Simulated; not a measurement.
# GaOs: a trial structure relaxed, part 3 of 3

Where does GaOs go from the start given, hexagonal BN type (P6_3/mmc, No. 194)?

DFT PBE, scalar-relativistic, plane waves, PAW. The steps go on from the part before.

### Step 4. A loose first relaxation

Contents of input.yaml:

```yaml
crystal:
  lattice:
    - [4.2808735828, 0.0, 0.0]
    - [-2.1404367914, 3.7073452731, 0.0]
    - [0.0, 0.0, 4.9296210694]
  atoms:
    - { symbol: Ga, position: [0.3333333333, 0.6666666667, 0.25] }
    - { symbol: Ga, position: [0.6666666667, 0.3333333333, 0.75] }
    - { symbol: Os, position: [0.3333333333, 0.6666666667, 0.75] }
    - { symbol: Os, position: [0.6666666667, 0.3333333333, 0.25] }
basis:
  ecutwfc: 420
kpoints:
  mp_grid: { grid: [6, 6, 4] }
hamiltonian:
  xc: pbe
scf:
  occupations: { method: gaussian, width: 0.1 }
  lower_state_search: "off"
output:
  forces: true
  stress: true
  eigenvalues: true
relax:
  adjacent_minimum: "off"
  f_tol: 0.04
  max_steps: 70
  cell: { stress_tol: 0.4 }
```

On the command line:

```sh
$ dft run input.yaml --threads 1 --pin off --max-ram 2560MiB --backend cpu --events-out ev --progress --plain --runs-dir out
```

What it wrote (excerpt; [...] marks lines left out):

```text
Warning: RAYON_NUM_THREADS=1 ignored (pool sized by the plan → 1); use --threads N
[...]
Pseudopotentials: kind: paw
Pseudopotential: Ga, paw, valence charge 13, recommended cutoff 420 eV (normal), Ga.paw
Pseudopotential: Os, paw, valence charge 16, recommended cutoff 420 eV (normal), Os.paw
Functional definition: PBE
[...]
Crystal: 4 atoms, lattice volume = 78.236 Å³
[...]
  cell:  # Å, volume = 78.3920 Å³
    - [4.277120798604447, 0.0, 0.0]
    - [-2.1385603993022233, 3.704095266646237, 0.0]
    - [0.0, 0.0, 4.948097017715091]
  atoms:
    - { symbol: Ga, position: [0.3333333333333332, 0.6666666666666664, 0.25] }
    - { symbol: Ga, position: [0.6666666666666666, 0.3333333333333332, 0.75] }
    - { symbol: Os, position: [0.3333333333333332, 0.6666666666666664, 0.75] }
    - { symbol: Os, position: [0.6666666666666666, 0.3333333333333332, 0.25] }
```

Wall time 12 s (1 thread of Arm Neoverse V1, shared host); peak memory 0.37 GiB.

The steps of the relaxation:

```
step  energy from step 1 (eV/cell)  largest force component (eV/Å)  pressure (GPa)  volume (Å³)
   1                        0.0000                          0.0000            0.31        78.24
   2                       -0.0013                          0.0000           -0.06        78.39
   3                       -0.0014                          0.0000           -0.06        78.39
```

Step 1 is the start. Step 3 repeats the geometry before it on a plane-wave basis chosen anew for that cell, so its energy need not be comparable with the rows above.

|  | before | after | change |
| --- | --- | --- | --- |
| a (Å) | 4.281 | 4.277 | -0.1 % |
| b (Å) | 4.281 | 4.277 | -0.1 % |
| c (Å) | 4.930 | 4.948 | +0.4 % |
| volume (Å³/atom) | 19.56 | 19.60 | +0.2 % |
| shortest distance (Å) | 2.465 | 2.469 | +0.2 % |
| space group (0.01 Å) | P6_3/mmc | P6_3/mmc | same |

The run keeps the 24 symmetry operations of the start, so it could not have lowered the symmetry.

### Step 5. The relaxation

Contents of input.yaml:

```yaml
crystal:
  lattice:
    - [4.2771207986, 0.0, 0.0]
    - [-2.1385603993, 3.7040952666, 0.0]
    - [0.0, 0.0, 4.9480970177]
  atoms:
    - { symbol: Ga, position: [0.3333333333, 0.6666666667, 0.25] }
    - { symbol: Ga, position: [0.6666666667, 0.3333333333, 0.75] }
    - { symbol: Os, position: [0.3333333333, 0.6666666667, 0.75] }
    - { symbol: Os, position: [0.6666666667, 0.3333333333, 0.25] }
basis:
  ecutwfc: 420
kpoints:
  mp_grid: { grid: [12, 12, 10] }
hamiltonian:
  xc: pbe
scf:
  occupations: { method: gaussian, width: 0.1 }
output:
  forces: true
  stress: true
  eigenvalues: true
relax:
  adjacent_minimum: "off"
  f_tol: 0.01
  max_steps: 80
  cell: { stress_tol: 0.05 }
```

On the command line:

```sh
$ dft run input.yaml --threads 1 --pin off --max-ram 2560MiB --backend cpu --events-out ev --progress --plain --runs-dir out
```

What it wrote (excerpt; [...] marks lines left out):

```text
Warning: RAYON_NUM_THREADS=1 ignored (pool sized by the plan → 1); use --threads N
[...]
Pseudopotentials: kind: paw
Pseudopotential: Ga, paw, valence charge 13, recommended cutoff 420 eV (normal), Ga.paw
Pseudopotential: Os, paw, valence charge 16, recommended cutoff 420 eV (normal), Os.paw
Functional definition: PBE
[...]
Crystal: 4 atoms, lattice volume = 78.392 Å³
[...]
  cell:  # Å, volume = 78.3460 Å³
    - [4.275483126128453, 0.0, 1.6142201195339833e-20]
    - [-2.1377415630642265, 3.702677000678947, -8.071100597669694e-21]
    - [1.8674519929475856e-20, 2.968885657956092e-34, 4.948982370388292]
  atoms:
    - { symbol: Ga, position: [0.33333333333333337, 0.6666666666666667, 0.25] }
    - { symbol: Ga, position: [0.6666666666666666, 0.33333333333333337, 0.75] }
    - { symbol: Os, position: [0.33333333333333337, 0.6666666666666667, 0.75] }
    - { symbol: Os, position: [0.6666666666666666, 0.33333333333333337, 0.25] }
```

Run time: 57 s. Hardware: 1 thread of Arm Neoverse V1, shared host; peak memory 0.51 GiB.

The steps of the relaxation:

```
step  energy from step 1 (eV/cell)  largest force component (eV/Å)  pressure (GPa)  volume (Å³)
   1                        0.0000                          0.0000           -0.05        78.39
   2                        0.0000                          0.0000            0.01        78.35
   3                        0.0000                          0.0000            0.01        78.35
```

Step 1 is the start. Step 3 repeats the geometry before it on a plane-wave basis chosen anew for that cell, so its energy need not be comparable with the rows above.

|  | before | after | change |
| --- | --- | --- | --- |
| a (Å) | 4.277 | 4.275 | 0.0 % |
| b (Å) | 4.277 | 4.275 | 0.0 % |
| c (Å) | 4.948 | 4.949 | 0.0 % |
| volume (Å³/atom) | 19.60 | 19.59 | -0.1 % |
| shortest distance (Å) | 2.469 | 2.468 | 0.0 % |
| space group (0.01 Å) | P6_3/mmc | P6_3/mmc | same |

The run keeps the 24 symmetry operations of the start, so it could not have lowered the symmetry.

### Step 6. Results

This closing draws on all 3 parts. Changes of volume or cell count from the first structure of part 1.

Formation energies count from the elements, computed with the same settings in runs not shown here.

```
                          quantity                                                                       value
                              cell  a = 4.275 Å, b = 4.275 Å, c = 4.949 Å, α = 90.00°, β = 90.00°, γ = 120.00°
                       space group                                                          P6_3/mmc (No. 194)
                            volume                                                               19.59 Å³/atom
                   gap on the mesh                                                                none (metal)
formation energy from the elements                                                              +1.045 eV/atom
```

The space group stayed P6_3/mmc, and from the first guess the volume went from 20.65 to 19.59 Å³/atom. The formation energy of +1.05 eV/atom is positive, so the elements lie lower than this structure; another structure of the compound can lie lower. The runs treat Os without spin-orbit coupling.
